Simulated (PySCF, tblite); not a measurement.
# C₅H₁₁FOSe: geometry, infrared bands and NMR shifts

What infrared bands and NMR shifts should C₅H₁₁FOSe (`C[C@H]([SeH])CCOCF`) show?

Programs: tblite 0.8.0 and PySCF 2.14.0, with density-fitted response routines of our own. Each step states its level of theory. These are calculated values for one molecule in the gas phase, unless marked as measured. Atoms are numbered from 0 throughout.

## (1) The starting structure

19 atoms, charge 0, multiplicity 1; geometry from: force field or distance geometry start.

Bonds of the start (Å): C0–C1 1.51, C1–Se2 1.96, C1–C3 1.54, C3–C4 1.50, C4–O5 1.40, O5–C6 1.40, C6–F7 1.39, C0–H8 1.12, C0–H9 1.13, C0–H10 1.10, C1–H11 1.08, Se2–H12 1.55, C3–H13 1.10, C3–H14 1.10, C4–H15 1.13, C4–H16 1.11, C6–H17 1.12, C6–H18 1.12.

## (2) Geometry optimisation with GFN2-xTB

What the job is given:

```
{"job": {"kind": "relax", "xc": "GFN2-xTB", "basis": "xTB"}, "charge": 0, "multiplicity": 1}
C     -2.698600     0.076500    -0.286400
C     -1.260100    -0.259600    -0.601200
Se    -0.711000    -1.795800     0.487800
C     -0.438300     0.925000    -0.066300
C      1.033900     0.743300    -0.270400
O      1.531200    -0.405400     0.356700
C      2.900700    -0.429200     0.065300
F      3.519300     0.711500     0.554500
H     -3.306400    -0.720600    -0.794000
H     -2.852000     0.056100     0.834500
H     -2.991500     1.084300    -0.604400
H     -1.116300    -0.446000    -1.657000
H     -1.413400    -3.085700    -0.014400
H     -0.726800     1.836300    -0.619900
H     -0.753700     1.081400     0.977500
H      1.554900     1.645300     0.173900
H      1.324000     0.767800    -1.345600
H      3.312200    -1.343300     0.561300
H      3.081800    -0.432700    -1.035900
```

Command:

```console
$ OMP_NUM_THREADS=1 python probes_run.py task.json out
```

The driver reads the jobs from task.json and runs them one after another.

The log of the run:

```text
step      E/eV     max force
  0    -768.98201    1.945
  1    -769.20289    1.055
  2    -769.30206    0.686
  3    -769.35407    0.587
  4    -769.42240    0.658
  5    -769.47534    0.723
  6    -769.51912    0.604
  7    -769.54757    0.511
  8    -769.58135    0.460
  9    -769.60607    0.477
 10    -769.62670    0.430
 11    -769.63999    0.308
 12    -769.64979    0.275
 13    -769.66215    0.334
 14    -769.67550    0.326
 15    -769.68520    0.246
 16    -769.69197    0.190
 17    -769.69766    0.215
 18    -769.70331    0.218
 19    -769.71029    0.274
 20    -769.71768    0.284
 21    -769.72483    0.211
 22    -769.73105    0.172
 23    -769.73595    0.249
 24    -769.73991    0.256
 25    -769.74312    0.196
 26    -769.74567    0.115
 27    -769.74771    0.126
 28    -769.74942    0.152
 29    -769.75102    0.137
 30    -769.75256    0.083
 31    -769.75380    0.069
 32    -769.75461    0.067
 33    -769.75516    0.058
 34    -769.75563    0.048
 35    -769.75601    0.045
 36    -769.75629    0.039
 37    -769.75650    0.032
 38    -769.75667    0.032
 39    -769.75682    0.023
 40    -769.75692    0.022
 41    -769.75700    0.025
 42    -769.75709    0.028
 43    -769.75721    0.027
 44    -769.75730    0.021
 45    -769.75737    0.019
 46    -769.75741    0.017
 47    -769.75746    0.016
 48    -769.75751    0.018
 49    -769.75755    0.015
 50    -769.75757    0.014
 51    -769.75761    0.018
 52    -769.75766    0.024
 53    -769.75773    0.026
 54    -769.75780    0.019
 55    -769.75786    0.020
 56    -769.75792    0.019
 57    -769.75797    0.018
 58    -769.75801    0.014
 59    -769.75804    0.010
```

Along the way: (not every step is listed)

| step | energy from step 0 (eV) | largest force (eV/Å) |
| --- | --- | --- |
| 0 | 0.0000 | 1.9447 |
| 1 | -0.2209 | 1.0546 |
| 2 | -0.3201 | 0.6861 |
| 3 | -0.3721 | 0.5869 |
| 4 | -0.4404 | 0.6585 |
| 5 | -0.4933 | 0.7225 |
| 6 | -0.5371 | 0.6043 |
| 7 | -0.5656 | 0.5111 |
| 8 | -0.5993 | 0.4596 |
| 12 | -0.6678 | 0.2746 |
| 16 | -0.7100 | 0.1898 |
| 20 | -0.7357 | 0.2842 |
| 24 | -0.7579 | 0.2555 |
| 28 | -0.7674 | 0.1525 |
| 32 | -0.7726 | 0.0672 |
| 36 | -0.7743 | 0.0391 |
| 40 | -0.7749 | 0.0222 |
| 44 | -0.7753 | 0.0210 |
| 48 | -0.7755 | 0.0178 |
| 52 | -0.7757 | 0.0237 |
| 54 | -0.7758 | 0.0189 |
| 55 | -0.7759 | 0.0197 |
| 56 | -0.7759 | 0.0191 |
| 57 | -0.7760 | 0.0181 |
| 58 | -0.7760 | 0.0136 |
| 59 | -0.7760 | 0.0098 |

Distances of close pairs at the start and the end, largest changes first:

| bond | before (Å) | after (Å) | change (Å) |
| --- | --- | --- | --- |
| Se2–H12 | 1.552 | 1.460 | -0.092 |
| C0–H9 | 1.132 | 1.088 | -0.043 |
| C1–Se2 | 1.961 | 2.001 | +0.040 |
| O5–C6 | 1.400 | 1.362 | -0.039 |
| C4–H15 | 1.132 | 1.097 | -0.036 |
| C0–H8 | 1.124 | 1.089 | -0.035 |
| C3–C4 | 1.497 | 1.522 | +0.025 |
| C6–H17 | 1.118 | 1.095 | -0.024 |

The final coordinates are the input of the step that follows.

## (3) Vibrational analysis with GFN2-xTB

What the job is given:

```
{"job": {"kind": "ir", "xc": "GFN2-xTB", "basis": "xTB"}, "charge": 0, "multiplicity": 1}
C     -2.695498    -0.086917    -0.282609
C     -1.209732    -0.215088    -0.569842
Se    -0.499861    -1.886012     0.272303
C     -0.440242     0.985859    -0.037052
C      1.047878     0.917343    -0.348423
O      1.569924    -0.207455     0.344037
C      2.881927    -0.488974     0.112018
F      3.695082     0.489484     0.639813
H     -3.244835    -0.931991    -0.693897
H     -2.872494    -0.046195     0.790622
H     -3.084277     0.826121    -0.731871
H     -1.036451    -0.321786    -1.646442
H     -1.741512    -2.625170     0.064115
H     -0.849687     1.899500    -0.474094
H     -0.559909     1.034710     1.047353
H      1.553897     1.829054    -0.008337
H      1.219056     0.799268    -1.428837
H      3.122487    -1.423671     0.628559
H      3.134442    -0.538828    -0.961382
```

The log of the run:

```text
mode    cm-1     km/mol
  1      36.4      4.97
  2      42.8      1.01
  3      79.6      1.71
  4     155.9     18.05
  5     200.0      0.39
  6     225.5      0.32
  7     236.9      1.40
  8     277.6      3.02
  9     281.7      5.66
 10     331.1      6.50
 11     363.5      0.16
 12     488.2      5.42
 13     525.7      4.16
 14     599.5      8.75
 15     737.7     18.20
 16     863.6      3.53
 17     881.4      0.95
 18     958.3    178.29
 19     969.5      9.79
 20     985.5     25.77
 21    1029.0      3.88
 22    1073.6      7.99
 23    1086.8     11.55
 24    1106.6     36.65
 25    1139.7    113.30
 26    1143.7     75.07
 27    1169.5     48.18
 28    1224.2     21.63
 29    1234.2     12.29
 30    1254.1      4.89
 31    1278.0      0.99
 32    1326.8     19.68
 33    1340.9      1.17
 34    1351.3      1.66
 35    1410.2      6.91
 36    1420.9      0.62
 37    1453.2      3.93
 38    1478.9      1.16
 39    1485.9      2.60
 40    1487.9      6.35
 41    1980.8    499.60
 42    2849.0     50.35
 43    2874.4     40.28
 44    2905.4     35.66
 45    2921.9     32.37
 46    2966.0      7.15
 47    2969.8     47.39
 48    2986.2     17.67
 49    3011.1     47.50
 50    3023.1     23.63
 51    3028.7     13.56
```

Which atoms move in the most intense modes:

| cm⁻¹ | km/mol | atoms |
| --- | --- | --- |
| 958 | 178.3 | C6 56 %, F7 36 % |
| 1140 | 113.3 | O5 37 %, C6 23 %, C4 11 % |
| 1144 | 75.1 | C1 17 %, O5 13 %, C3 12 % |
| 1170 | 48.2 | H14 20 %, H11 20 %, C1 11 %, C4 10 % |
| 1981 | 499.6 | H12 99 % |
| 2849 | 50.4 | H18 94 % |
| 2970 | 47.4 | H13 89 % |
| 3011 | 47.5 | H10 88 % |

## (4) NMR shieldings: PBE0/pcSseg-1

Same as in step 3 but for these lines:

```diff
@@ -1,2 +1,2 @@
-{"job": {"kind": "ir", "xc": "GFN2-xTB", "basis": "xTB"}, "charge": 0, "multiplicity": 1}
+{"job": {"kind": "nmr", "xc": "PBE0", "basis": "pcSseg-1"}, "charge": 0, "multiplicity": 1}
 C     -2.695498    -0.086917    -0.282609
```

Level: GIAO PBE0/pcSseg-1 NMR shielding, non-relativistic, gas phase.

The log of the run:

```text
coarse grid: 70904 points
cycle   1  E = -2772.6651640893  dE = -1.291e-01  |g| = 9.507e-01  |ddm| = 3.789e+00
cycle   2  E = -2772.5980894070  dE =  6.707e-02  |g| = 1.028e+00  |ddm| = 1.105e+00
cycle   3  E = -2772.7590182567  dE = -1.609e-01  |g| = 2.046e-01  |ddm| = 7.514e-01
cycle   4  E = -2772.7653072960  dE = -6.289e-03  |g| = 5.235e-02  |ddm| = 1.400e-01
cycle   5  E = -2772.7656824747  dE = -3.752e-04  |g| = 1.902e-02  |ddm| = 4.063e-02
cycle   6  E = -2772.7657410346  dE = -5.856e-05  |g| = 3.052e-03  |ddm| = 1.303e-02
cycle   7  E = -2772.7657424297  dE = -1.395e-06  |g| = 9.790e-04  |ddm| = 2.596e-03
final grid: 151024 points
cycle   8  E = -2772.7657622834  dE =  1.282e-08  |g| = 1.193e-03  |ddm| = 2.312e-03
cycle   9  E = -2772.7657621317  dE =  1.517e-07  |g| = 1.517e-03  |ddm| = 1.835e-03
cycle  10  E = -2772.7657625744  dE = -4.427e-07  |g| = 1.495e-04  |ddm| = 9.746e-04
cycle  11  E = -2772.7657625788  dE = -4.356e-09  |g| = 1.713e-05  |ddm| = 1.241e-04
cycle  12  E = -2772.7657625788  dE = -3.365e-11  |g| = 3.790e-06  |ddm| = 1.384e-05
converged SCF energy = -2772.7657625788

GIAO shielding tensors (ppm)
atom      isotropic    diamagn.    paramagn.     s11        s22        s33       span
  0 C      155.749     245.647     -89.898    129.827    150.847    186.573     56.746
  1 C      144.586     246.610    -102.024    127.548    150.912    155.298     27.750
  2 Se    1630.899    2999.058   -1368.159   1215.112   1404.400   2273.184   1058.072
  3 C      145.762     248.771    -103.008    134.983    141.121    161.183     26.200
  4 C      114.637     245.527    -130.890     83.922    107.791    152.197     68.275
  5 O      237.358     402.155    -164.796    166.893    258.521    286.662    119.769
  6 C       80.286     237.771    -157.485     52.820     80.056    107.982     55.162
  7 F      352.458     470.845    -118.387    255.022    373.410    428.942    173.920
  8 H       30.364      29.373       0.990     25.273     28.709     37.109     11.836
  9 H       30.131      29.518       0.613     26.732     28.420     35.240      8.508
 10 H       30.287      28.639       1.648     25.158     27.209     38.494     13.336
 11 H       28.385      32.044      -3.659     24.117     26.641     34.397     10.281
 12 H       29.701      32.162      -2.460     20.271     26.440     42.393     22.122
 13 H       29.978      31.338      -1.359     24.842     28.589     36.504     11.662
 14 H       29.730      31.588      -1.858     26.506     28.631     34.054      7.548
 15 H       27.247      29.738      -2.490     21.395     28.037     32.310     10.915
 16 H       28.408      31.338      -2.931     24.408     27.771     33.044      8.636
 17 H       25.882      27.769      -1.888     20.574     27.070     30.000      9.426
 18 H       26.342      27.676      -1.334     21.360     27.713     29.953      8.593
```

It took 40 s on 1 thread of Arm Neoverse V2, shared host; peak memory 1 GiB.

The references, computed at this level on geometries of the same kind, shield at (ppm): 1H TMS 31.72, 13C TMS 186.9, 19F CFCl3 170.9, 17O H2O 336.1, 77Se Me2Se 1758. Their shielding less the atom's gives the shift. The references are single molecules in the gas phase, so shifts against H2O, NH3, PH3, H3PO4 or CFCl3 are not on the usual liquid scales and can be off by tens of ppm. Atoms listed in one row are averaged.

| atoms | environment | σ (ppm) | δ (ppm) |
| --- | --- | --- | --- |
| C6 | sp3 CH2 bonded to F and O | 80.3 | 106.6 |
| C4 | sp3 CH2 bonded to O | 114.6 | 72.3 |
| C1 | sp3 CH bonded to Se | 144.6 | 42.3 |
| C3 | sp3 CH2 | 145.8 | 41.2 |
| C0 | methyl carbon | 155.7 | 31.2 |
| H17 | hydrogen on an sp3 CH2 bonded to F and O | 25.88 | 5.84 |
| H18 | hydrogen on an sp3 CH2 bonded to F and O | 26.34 | 5.38 |
| H15 | hydrogen on an sp3 CH2 bonded to O | 27.25 | 4.47 |
| H11 | hydrogen on an sp3 CH bonded to Se | 28.39 | 3.33 |
| H16 | hydrogen on an sp3 CH2 bonded to O | 28.41 | 3.31 |
| H12 | hydrogen on a selenium bonded to C | 29.70 | 2.02 |
| H14 | hydrogen on an sp3 CH2 | 29.73 | 1.99 |
| H13 | hydrogen on an sp3 CH2 | 29.98 | 1.74 |
| H8, H9, H10 | hydrogen on a methyl carbon | 30.26 | 1.46 |
| Se2 | selenium bonded to C, H | 1631 | 127 |
| O5 | ether oxygen | 237.4 | 98.7 |
| F7 | fluorine on an sp3 carbon | 352.5 | -181.5 |

The run also stored atomic charges by several schemes (e):

| atoms | Mulliken | IAO | Hirshfeld | ESP fit |
| --- | --- | --- | --- | --- |
| C0 | -0.18 | -0.42 | -0.12 | -0.42 |
| C1 | -0.41 | -0.18 | -0.03 | -0.13 |
| Se2 | -0.10 | -0.01 | -0.04 | -0.33 |
| C3 | -0.18 | -0.26 | -0.08 | -0.11 |
| C4 | 0.08 | -0.06 | 0.01 | -0.21 |
| O5 | -0.52 | -0.37 | -0.11 | -0.05 |
| C6 | 0.39 | 0.22 | 0.09 | -0.07 |
| F7 | -0.35 | -0.34 | -0.13 | -0.20 |

Mayer bond orders: C0–C1 1.02, C1–Se2 1.01, C1–C3 0.98, C3–C4 1.06, C4–O5 0.87, O5–C6 1.02, C6–F7 0.89.

The fields below are evaluated on a grid from the run's orbitals.

Frontier orbitals at PBE0/pcSseg-1, with the share of their density that lies nearest to each atom:

| orbital | energy (eV) | lies on |
| --- | --- | --- |
| HOMO | -6.18 | Se2 77 %; H12 10 % |
| LUMO | 0.64 | Se2 40 %; C1 19 %; H12 12 % |

ELF in a plane through or near 8 of the atoms.

Ten even steps from ' ' (0.00) to '@' (1.00):
```
                                                        
                                                        
                                                        
                        --==--..::##@@##..              
              ..      --##%%##++##@@@@@@++              
          ++@@@@##    ::%%##::::**@@@@@@::              
        ..##@@@@%%      ##++++**::%%%%::                
          --%%@@##..::::..++::::==::    ++@@%%::        
          ..--**..**%%%%::..==##%%++--++@@@@@@--        
      --++****::==##++##::  ::**::##%%----##==..        
      --##%%##--::==##%%--==++@@++####::::==..          
      ::++####::  ::++--**@@..::**::--%%@@@@++          
        ..----  ..%%@@%%**##==####....%%@@@@%%..        
                ##@@@@@@::::@@@@@@++  ::%%%%::          
                ##@@@@@@  ..@@@@@@**                    
                  --==..    ==%%##::                    
                                                        
                                                        
                                                        
                                                        
```
The map spans 12.7 Å across and 10.3 Å up, centred on the molecule. Atoms in the plane (x, y in Å): C0 (2.7, 0.0), Se2 (0.6, 1.9), C3 (0.4, -1.0), C4 (-1.1, -0.9), C6 (-2.9, 0.6), H12 (1.8, 2.6), H13 (0.8, -2.0), H15 (-1.6, -1.7).

log10 of the density (e/Å³) in the same plane.

Ten even steps from '0' (-4.0) to '9' (1.8):
```
0000000000000000000000000000
0000000000001111111000000000
0000000000012223222210000000
0000000000123444444321000000
0000112222234556665432000000
0001234443345677676542110000
0001345654445699765443221000
0002346765555677655555431000
0013456877775566666666532000
0024567777876556777876532000
0024677666776667767976432000
0024566545687777656676432000
0002444446776677654565431000
0000122345665567643443321000
0000001234554456543232210000
0000000123332334332110000000
0000000001111122210000000000
0000000000000000000000000000
0000000000000000000000000000
0000000000000000000000000000
```
The map spans 12.7 Å across and 10.3 Å up, centred on the molecule. Atoms in the plane (x, y in Å): C0 (2.7, 0.0), Se2 (0.6, 1.9), C3 (0.4, -1.0), C4 (-1.1, -0.9), C6 (-2.9, 0.6), H12 (1.8, 2.6), H13 (0.8, -2.0), H15 (-1.6, -1.7).

On the surface of density 0.002 e/bohr³ the electrostatic potential runs from -1.22 V near Se2 to 0.96 V near H13.

## (5) Outcome

| quantity | value |
| --- | --- |
| strongest single infrared mode (GFN2-xTB) | 1981 cm⁻¹, 500 km/mol |
| zero-point energy (GFN2-xTB) | 94.7 kcal/mol |
| 13C shifts against TMS (PBE0/pcSseg-1) | 106.6, 72.3, 42.3, 41.2, 31.2 ppm |
| 1H shifts against TMS (PBE0/pcSseg-1, means over atoms taken as alike) | 5.84, 5.38, 4.47, 3.33, 3.31, 2.02, 1.99, 1.74, 1.46 ppm |
| 77Se shifts against Me2Se (PBE0/pcSseg-1) | 127 ppm |
| 17O shifts against H2O (PBE0/pcSseg-1) | 98.7 ppm |
| 19F shifts against CFCl3 (PBE0/pcSseg-1) | -181.5 ppm |
| surface potential, least and greatest | -1.22 V and 0.96 V |

**Reading.** Relaxing lowered the energy by 0.776 eV in 59 steps; the close pair that moved most is Se2–H12, from 1.552 to 1.460 Å. All 51 modes are real, so the xTB geometry is a minimum. The strongest single mode, at 1981 cm⁻¹, moves mainly H12. GFN2-xTB is a fitted tight-binding method: band positions and strengths are rough. Its intensities can rank the bands wrongly. At PBE0/pcSseg-1: The largest span, 1058 ppm, is at Se2, where the paramagnetic term is -1368 ppm. Spin-orbit coupling is left out, which matters for shieldings and couplings at and beside the heavy atoms.
